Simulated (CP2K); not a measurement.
**CH3F2In (SMILES F[CH2][InH][F]): IPEA1-xTB**

What is the vertical ionisation energy of CH3F2In at IPEA1-xTB? 

The results are computed with CP2K 2026.2.

3 further runs of the same task are left out: 1 that didn't finish, 2 set aside as unsound or not needed.

## (1) The structure to begin with

CH3F2In: 7 atoms, total charge 0, spin state singlet. SMILES: `F[CH2][InH][F]`. The shape comes from GFN2-xTB, which is rough for such elements, and wasn't checked as a minimum. This is one conformer, not always the lowest.

Bond lengths: F1–C2 1.371 Å, C2–In3 2.255 Å, In3–F4 1.968 Å, C2–H5 1.094 Å, C2–H6 1.092 Å, In3–H7 1.727 Å. Angles: F1–C2–In3 109.5°, C2–In3–F4 103.6°, F1–C2–H5 108.7°, F1–C2–H6 108.1°, In3–C2–H5 105.2°, In3–C2–H6 113.0°, C2–In3–H7 144.2°, F4–In3–H7 112.1°, H5–C2–H6 112.1°.

## (2) Energy and forces at IPEA1-xTB

calc.inp reads:

```
&GLOBAL
 PROJECT calc
 RUN_TYPE ENERGY_FORCE
 PRINT_LEVEL MEDIUM
&END GLOBAL

&FORCE_EVAL
 METHOD Quickstep
 &DFT
  &QS
   METHOD XTB
   EPS_DEFAULT 1.0E-10
   &XTB
    GFN_TYPE TBLITE
    &TBLITE
     METHOD IPEA1
    &END TBLITE
    CHECK_ATOMIC_CHARGES F
   &END XTB
  &END QS
  &POISSON
   PERIODIC NONE
   POISSON_SOLVER ANALYTIC
  &END POISSON
  &SCF
   SCF_GUESS ATOMIC
   EPS_SCF 1.0E-07
   MAX_SCF 150
   ADDED_MOS 2
   &DIAGONALIZATION
    ALGORITHM STANDARD
   &END DIAGONALIZATION
   &MIXING
    METHOD DIRECT_P_MIXING
    ALPHA 0.4
   &END MIXING
   &SMEAR ON
    METHOD FERMI_DIRAC
    ELECTRONIC_TEMPERATURE [K] 300
   &END SMEAR
  &END SCF
  &PRINT
   &MOMENTS
    PERIODIC F
    REFERENCE COM
    MAX_MOMENT 1
   &END MOMENTS
   &MO ON
    ENERGIES T
    OCCUPATION_NUMBERS T
    NDIGITS 6
    &EACH
     QS_SCF 0
    &END EACH
    ADD_LAST NUMERIC
   &END MO
   &HIRSHFELD OFF
   &END HIRSHFELD
  &END PRINT
 &END DFT
 &SUBSYS
  &CELL
   ABC 11.3 11.7 11.1
   PERIODIC NONE
  &END CELL
  &COORD
   F      5.759435     7.688275     5.876020
   C      4.986445     6.565055     6.015930
   In     5.839735     4.900795     4.756030
   F      4.244845     4.011725     4.021910
   H      3.996445     6.764925     5.595470
   H      4.939885     6.315955     7.078090
   H      7.303555     4.208485     4.154420
  &END COORD
 &END SUBSYS
 &PRINT
  &FORCES ON
  &END FORCES
 &END PRINT
&END FORCE_EVAL
```

Started as:

```bash
OMP_NUM_THREADS=1 cp2k.psmp calc.inp > calc.out
```

The program printed:

```text
CP2K| version string:                                       CP2K version 2026.2
[...]
 GLOBAL| Method name                                                        CP2K
[...]
 GLOBAL| Run type                                                   ENERGY_FORCE
[...]
                             - Atoms:                                          7
[...]
                             - Spherical basis functions:                     30
[...]
 Number of electrons:                                                         24
[...]
  *** SCF run converged in    14 steps ***
[...]
  Fermi energy:                                                -0.32197269146105
[...]
 TB_DIPOLE| Moment [Debye]          1.36309941       0.47207552       1.55322985
 TB_DIPOLE| Derivative [a.u.]       0.00000000       0.00000000       0.00000000
[...]
 ENERGY| Total FORCE_EVAL ( QS ) energy [hartree]            -16.351502543676872
 FORCES| Atomic forces [hartree/bohr]
 FORCES|   Atom     x               y               z               |f|
 FORCES|      1 -1.07725840E-03  6.84490379E-03  2.56808890E-03   7.38974114E-03
 FORCES|      2  1.08079738E-02 -2.09830256E-02 -1.47631422E-02   2.78397203E-02
 FORCES|      3  8.15238970E-03  6.27961665E-03  6.74122801E-03   1.23019998E-02
 FORCES|      4 -3.04721476E-03 -1.80554152E-03 -1.45196440E-03   3.82801496E-03
 FORCES|      5 -2.12020816E-03  3.82984873E-03  4.32502739E-03   6.15377006E-03
 FORCES|      6 -4.55872310E-03  3.71379531E-03  1.40581323E-03   6.04570448E-03
 FORCES|      7 -8.15695907E-03  2.12040264E-03  1.17494906E-03   8.50955898E-03
 FORCES| Sum     2.15105711E-16 -1.31405303E-16  4.57533317E-17
 FORCES| Total atomic force                                       2.56185847E-16
[...]
```

Run time: 1.1 s. Hardware: 1 thread of Intel Xeon 6975P-C (Granite Rapids), shared host; peak memory 0.19 GiB.

## (3) The doublet cation

mol.inp reads:

```
&GLOBAL
  PROJECT_NAME mol
  RUN_TYPE ENERGY_FORCE
  PRINT_LEVEL MEDIUM
&END GLOBAL

&FORCE_EVAL
  METHOD QUICKSTEP
  &DFT
    CHARGE 1
    MULTIPLICITY 2
    UNRESTRICTED_KOHN_SHAM T
    ! Quickstep
    &QS
      METHOD XTB
      EPS_DEFAULT 1.0E-10
      &XTB
        GFN_TYPE TBLITE
        &TBLITE
          METHOD IPEA1
        &END TBLITE
        CHECK_ATOMIC_CHARGES F
      &END XTB
    &END QS
    ! cluster boundary conditions
    &POISSON
      PERIODIC NONE
      POISSON_SOLVER ANALYTIC
    &END POISSON
    &SCF
      SCF_GUESS ATOMIC
      EPS_SCF 1.0E-07
      MAX_SCF 150
      ADDED_MOS 4
      &DIAGONALIZATION
        ALGORITHM STANDARD
      &END DIAGONALIZATION
      &MIXING
        METHOD DIRECT_P_MIXING
        ALPHA 0.4
      &END MIXING
      &SMEAR ON
        METHOD FERMI_DIRAC
        ELECTRONIC_TEMPERATURE [K] 300
      &END SMEAR
    &END SCF
    ! extra output
    &PRINT
      &MOMENTS
        PERIODIC F
        REFERENCE COM
        MAX_MOMENT 1
      &END MOMENTS
      &MO ON
        ENERGIES T
        OCCUPATION_NUMBERS T
        NDIGITS 6
        &EACH
          QS_SCF 0
        &END EACH
        ADD_LAST NUMERIC
      &END MO
      &HIRSHFELD OFF
      &END HIRSHFELD
    &END PRINT
  &END DFT
  &SUBSYS
    &CELL
      ABC [angstrom] 11.3 11.7 11.1
      PERIODIC NONE
    &END CELL
    &COORD
      F      5.759435     7.688275     5.876020
      C      4.986445     6.565055     6.015930
      In     5.839735     4.900795     4.756030
      F      4.244845     4.011725     4.021910
      H      3.996445     6.764925     5.595470
      H      4.939885     6.315955     7.078090
      H      7.303555     4.208485     4.154420
    &END COORD
  &END SUBSYS
  ! extra output
  &PRINT
    &FORCES ON
    &END FORCES
  &END PRINT
&END FORCE_EVAL
```

Started as:

```bash
OMP_NUM_THREADS=1 cp2k.psmp -i mol.inp -o mol.out
```

The program printed:

```text
CP2K| version string:                                       CP2K version 2026.2
[...]
 GLOBAL| Method name                                                        CP2K
[...]
 GLOBAL| Run type                                                   ENERGY_FORCE
[...]
                             - Atoms:                                          7
[...]
                             - Spherical basis functions:                     30
[...]
 Number of electrons:                                                         12
[...]
  *** SCF run converged in    21 steps ***
[...]
  Fermi energy:                                                -0.63156969333340
[...]
 TB_DIPOLE| Moment [Debye]          1.43647992       1.90921042       2.72591282
 TB_DIPOLE| Derivative [a.u.]       0.00000000       0.00000000       0.00000000
[...]
 ENERGY| Total FORCE_EVAL ( QS ) energy [hartree]            -15.820272030358423
 FORCES| Atomic forces [hartree/bohr]
 FORCES|   Atom     x               y               z               |f|
 FORCES|      1 -2.24175424E-02 -4.24316167E-02  1.67199668E-04   4.79897516E-02
 FORCES|      2  1.21591045E-02  5.38538000E-02  7.21404499E-03   5.56787036E-02
 FORCES|      3  1.01482300E-02 -1.22003487E-02 -1.03275388E-02   1.89339150E-02
 FORCES|      4  3.44516092E-03  6.17629879E-03  5.24122158E-03   8.80262485E-03
 FORCES|      5  2.95594397E-03 -5.25206122E-03 -8.60206569E-03   1.05032036E-02
 FORCES|      6  6.81750656E-03 -9.24265846E-03 -1.40479338E-03   1.15705910E-02
 FORCES|      7 -1.31084036E-02  9.09658628E-03  7.71193158E-03   1.77215128E-02
 FORCES| Sum     1.17961196E-16 -4.16333634E-17  1.30104261E-17
 FORCES| Total atomic force                                       1.25767452E-16
[...]
```

It took 1.1 s on 1 thread of Intel Xeon 6975P-C (Granite Rapids), shared host; peak memory 0.19 GiB.

## (4) Results

At IPEA1-xTB:

| quantity | value |
| --- | --- |
| singlet CH3F2In: total energy | -16.35150 Eh |
| singlet CH3F2In: dipole moment (from atomic charges alone) | 2.12 D |
| singlet CH3F2In: HOMO energy | -11.97 eV |
| singlet CH3F2In: LUMO energy | -7.87 eV |
| singlet CH3F2In: HOMO–LUMO gap | 4.10 eV |
| singlet CH3F2In: largest force on an atom | 1.432 eV/Å |
| doublet cation: total energy | -15.82027 Eh |
| doublet cation: HOMO energy (highest over α and β) | -17.39 eV |
| doublet cation: LUMO energy (lowest over α and β) | -16.98 eV |
| doublet cation: largest force on an atom | 2.863 eV/Å |
| vertical ionisation energy (to the doublet cation) | 14.456 eV |

What this shows: Removing an electron at fixed nuclei costs 14.46 eV (1395 kJ/mol). The largest force (singlet CH3F2In) is 1.43 eV/Å: the shape isn't a stationary point for this species at this level. No empirical shift is applied, and without it xTB methods put this difference several eV too high. The dipole (singlet CH3F2In) comes from point charges on the atoms alone, without atomic dipoles, so it is partial.
